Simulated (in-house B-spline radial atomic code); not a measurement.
**Lv⁷⁸⁺: ionisation energy by several methods**


Program: in-house B-spline radial atomic code version 1. Level of theory: scalar-relativistic (X2C), several functionals, spin-polarised; spherical all-electron atom at the radial basis limit. These are calculated values, not measurements, unless marked.

## Step 1: The atom as given

| Quantity | Value |
| --- | --- |
| element | livermorium (Z = 116) |
| charge | +78 |
| electrons | 38 |
| configuration | [Kr] 4d2 |
| nucleus | Fermi, rms radius 6.123 fm |

Outer shells as boxes (Hund's rule):

[Kr] 4d2
```
[Kr] core
4d [↑ ][↑ ][  ][  ][  ]
```

Where spins are not typed, each open shell is filled with up spins first.

The configuration is taken from the isoelectronic series, and need not be the lowest at this charge.

## Step 2: PBE

Input settings:

```ini
Z = 116
electrons = 38.0
configuration = [Kr] 4d2
hamiltonian = x2c
method = pbe,pbe
spin_polarised = True
nucleus = fermi
rms_radius = 6.122588435307758
mass_number = 293
atomic_mass = 293.204583
speed_of_light = 137.035999084
```

Main fields of the result record, rounded:

```text
status: converged
scf [iteration, energy, orbital gradient]:
  - [1, -45733.5064643, 19.8]
  - [2, -45932.8161182, 2.3]
  - [3, -45935.9683768, 0.998]
  - [4, -45936.556557, 0.432]
  - [5, -45936.6873339, 0.0582]
  - [6, -45936.6900501, 0.000365]
  - [7, -45936.6900501, 1.78e-06]
  - [8, -45936.6900501, 2.22e-08]
energy [hartree]: {"total": -45936.6900501, "kinetic": 71124.3194827, "nuclear": -123407.611722, "coulomb": 6896.37844692, "xc": -549.776258062}
orbitals [hartree, bohr; first row names the columns]:
  - ["name", "occ", "eps", "<r>", "<r^2>", "<1/r>", "r_max"]
  - ["1s up", 1.0, -7935.2275, 0.0080606, 0.00010078, 262.88, 0.0035918]
  - ["1s down", 1.0, -7935.2258, 0.0080606, 0.00010078, 262.88, 0.0035918]
  - ["2s up", 1.0, -1800.3354, 0.037064, 0.0017082, 66.814, 0.031561]
  - ["2s down", 1.0, -1800.1849, 0.037062, 0.0017081, 66.82, 0.031559]
  - ["2p up", 3.0, -1392.5281, 0.038257, 0.001825, 34.816, 0.028933]
  - ["2p down", 3.0, -1392.3821, 0.038254, 0.0018248, 34.819, 0.028931]
  - ["3s up", 1.0, -624.21765, 0.098802, 0.011354, 22.246, 0.092683]
  - ["3s down", 1.0, -624.1289, 0.098799, 0.011353, 22.243, 0.092691]
  - ["3p up", 3.0, -514.26419, 0.10779, 0.013614, 13.93, 0.10076]
  - ["3p down", 3.0, -514.17172, 0.10777, 0.013608, 13.931, 0.10076]
  - ["3d up", 5.0, -445.43201, 0.10111, 0.011893, 11.801, 0.084294]
  - ["3d down", 5.0, -445.28787, 0.1011, 0.01189, 11.801, 0.084319]
  - ["4s up", 1.0, -296.59014, 0.20049, 0.045603, 9.8616, 0.19894]
  - ["4s down", 1.0, -296.16296, 0.20046, 0.045591, 9.8666, 0.19886]
  - ["4p up", 3.0, -256.65222, 0.21922, 0.054788, 6.9509, 0.21893]
  - ["4p down", 3.0, -256.22007, 0.21926, 0.05481, 6.9496, 0.21888]
  - ["4d up", 2.0, -229.48631, 0.2208, 0.05599, 6.0889, 0.21832]
sum_r [bohr^k]: {"-1": 1187.98, "1": 4.333118, "2": 0.7698213}
ionisation_energy [hartree]: 231.37686
```

Run time: 0.46 s. Hardware: 1 thread, shared host.

The run also solves the next ion with the same method; the record keeps the difference, ionisation_energy.

## Step 3: AM05

Changes to the settings of step 2:

```diff
@@ -4,3 +4,3 @@
 hamiltonian = x2c
-method = pbe,pbe
+method = am05
 spin_polarised = True
```

Main fields:

```text
status: converged
scf [iteration, energy, orbital gradient]:
  - [1, -45705.8937368, 19.9]
  - [2, -45904.7154659, 2.37]
  - [3, -45907.9084213, 1.03]
  - [4, -45908.5030165, 0.443]
  - [5, -45908.6348878, 0.06]
  - [6, -45908.6376574, 0.000376]
  - [7, -45908.6376574, 1.21e-06]
  - [8, -45908.6376574, 2.01e-08]
energy [hartree]: {"total": -45908.6376574, "kinetic": 71023.2562818, "nuclear": -123305.106857, "coulomb": 6894.62797019, "xc": -521.415052206}
orbitals [hartree, bohr; first row names the columns]:
  - ["name", "occ", "eps", "<r>"]
  - ["1s up", 1.0, -7928.0557, 0.0080691]
  - ["1s down", 1.0, -7928.0516, 0.0080691]
  - ["2s up", 1.0, -1798.8879, 0.037094]
  - ["2s down", 1.0, -1798.7376, 0.037092]
  - ["2p up", 3.0, -1392.2222, 0.038267]
  - ["2p down", 3.0, -1392.0764, 0.038264]
  - ["3s up", 1.0, -623.77385, 0.09887]
  - ["3s down", 1.0, -623.6699, 0.098864]
  - ["3p up", 3.0, -514.12889, 0.10783]
  - ["3p down", 3.0, -514.01731, 0.10781]
  - ["3d up", 5.0, -445.3881, 0.10113]
  - ["3d down", 5.0, -445.23555, 0.10112]
  - ["4s up", 1.0, -296.45702, 0.20054]
  - ["4s down", 1.0, -296.05609, 0.20051]
  - ["4p up", 3.0, -256.59263, 0.21922]
  - ["4p down", 3.0, -256.18827, 0.21924]
  - ["4d up", 2.0, -229.47374, 0.22074]
sum_r [bohr^k]: {"-1": 1186.795, "1": 4.333665, "2": 0.7699268}
ionisation_energy [hartree]: 231.370045
```

Wall time 0.27 s (1 thread, shared host).

## Step 4: PW91

Changes to the settings of step 3:

```diff
@@ -4,3 +4,3 @@
 hamiltonian = x2c
-method = am05
+method = pw91,pw91
 spin_polarised = True
```

Main fields:

```text
status: converged
scf [iteration, energy, orbital gradient]:
  - [1, -45735.8468798, 19.8]
  - [2, -45935.2673569, 2.32]
  - [3, -45938.4378042, 1.0]
  - [4, -45939.0289816, 0.435]
  - [5, -45939.1602936, 0.0587]
  - [6, -45939.1630339, 0.000367]
  - [7, -45939.163034, 1.63e-06]
  - [8, -45939.163034, 2.38e-08]
energy [hartree]: {"total": -45939.163034, "kinetic": 71127.5005839, "nuclear": -123411.044454, "coulomb": 6896.6467247, "xc": -552.265888501}
orbitals [hartree, bohr; first row names the columns]:
  - ["name", "occ", "eps", "<r>"]
  - ["1s up", 1.0, -7935.7573, 0.0080605]
  - ["1s down", 1.0, -7935.7553, 0.0080605]
  - ["2s up", 1.0, -1800.4528, 0.037064]
  - ["2s down", 1.0, -1800.303, 0.037062]
  - ["2p up", 3.0, -1392.6546, 0.038255]
  - ["2p down", 3.0, -1392.5094, 0.038252]
  - ["3s up", 1.0, -624.24904, 0.098802]
  - ["3s down", 1.0, -624.15711, 0.098799]
  - ["3p up", 3.0, -514.30414, 0.10779]
  - ["3p down", 3.0, -514.20823, 0.10777]
  - ["3d up", 5.0, -445.46651, 0.10111]
  - ["3d down", 5.0, -445.32151, 0.1011]
  - ["4s up", 1.0, -296.6089, 0.20048]
  - ["4s down", 1.0, -296.18957, 0.20044]
  - ["4p up", 3.0, -256.667, 0.21921]
  - ["4p down", 3.0, -256.24237, 0.21925]
  - ["4d up", 2.0, -229.50351, 0.2208]
sum_r [bohr^k]: {"-1": 1188.009, "1": 4.332987, "2": 0.7697885}
ionisation_energy [hartree]: 231.395549
```

Wall time 0.28 s (1 thread, shared host).

## Step 5: Results

| method | rung | total energy (hartree) | ΔSCF (eV) | −ε highest (eV) |
| --- | --- | --- | --- | --- |
| PBE | GGA | -45936.6901 | 6296.09 | 6244.64 (4d up) |
| AM05 | GGA | -45908.6377 | 6295.90 | 6244.30 (4d up) |
| PW91 | GGA | -45939.1630 | 6296.59 | 6245.11 (4d up) |

For the ionisation energy the methods span 0.69 eV, from AM05 (6295.90 eV) to PW91 (6296.59 eV), which is 0.011 % of the mean. No tabulated value is at hand. Relativistic terms that a run leaves out are large in so heavy an atom.

Members of this set that are not shown: 4 used exact exchange with fractional occupations of an open shell, which is unsound here.


| method | CPU time |
| --- | --- |
| AM05 | 0.27 s |
| PW91 | 0.28 s |
| PBE | 0.46 s |
